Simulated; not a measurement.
# LiNbN2: the cost of one run

Method: DFT PBEsol, scalar-relativistic, plane waves, PAW.

### 1 Starting point

The structure is trigonal, space group R-3m (No. 166). Conventional cell: a = 3.144 Å, b = 3.144 Å, c = 16.933 Å, α = 90.00°, β = 90.00°, γ = 120.00°. Na (site symmetry -3m) has 6 N at 2.50 Å as nearest neighbours. Nb (site symmetry -3m) is surrounded by 6 N at 2.13 Å. Around N (site symmetry 3m) lie 3 Nb at 2.13 Å and 3 Na at 2.50 Å.

As a file:

```cif
data_structure
_symmetry_space_group_name_H-M 'R-3m:H'
_symmetry_Int_Tables_number 166
_cell_length_a 3.1441
_cell_length_b 3.1441
_cell_length_c 16.9328
_cell_angle_alpha 90.000
_cell_angle_beta 90.000
_cell_angle_gamma 120.000
_cell_volume 144.96
loop_
_atom_site_label
_atom_site_type_symbol
_atom_site_symmetry_multiplicity
_atom_site_Wyckoff_symbol
_atom_site_fract_x
_atom_site_fract_y
_atom_site_fract_z
_atom_site_occupancy
Na1 Na 3 b 0.66667 0.33333 0.83333 1
Nb1 Nb 3 a 0.00000 0.00000 0.00000 1
N1 N 6 c 0.00000 0.00000 0.73215 1
```

The structure comes from the Materials Project (structure only).

### 2 One element swapped, cell strained: Na → Li, first probe

The change: Li takes all sites of Na, and lengths are scaled by 0.952 as a first guess of the size; strain xx, yy, zz, yz, xz, xy = +1.8, +1.8, -4.2, +0.0, +0.0, +0.0 %; atoms moved by 0.06 Å root mean square, at most 0.08 Å.

input.yaml reads:

```yaml
crystal:
  lattice:
    - [1.5229383587, 0.8792688714, 5.1455727178]
    - [-1.5229383587, 0.8792688714, 5.1455727178]
    - [0.0, -1.7585377427, 5.1455727178]
  atoms:
    - { symbol: Li, position: [0.5, 0.5, 0.5] }
    - { symbol: Nb, position: [0.0, 0.0, 0.0] }
    - { symbol: "N", position: [0.7271376601, 0.7271376601, 0.7271376601] }
    - { symbol: "N", position: [0.2728623399, 0.2728623399, 0.2728623399] }
basis:
  ecutwfc: 420
kpoints:
  mp_grid: { grid: [9, 9, 9] }
hamiltonian:
  xc: pbesol
scf:
  occupations: { method: gaussian, width: 0.1 }
output:
  forces: true
  stress: true
  eigenvalues: true
```

Q: Estimate wall time and peak memory on 1 thread of an x86-64 CPU, shared host.

About 3.1 s, with a peak of 0.41 GiB.
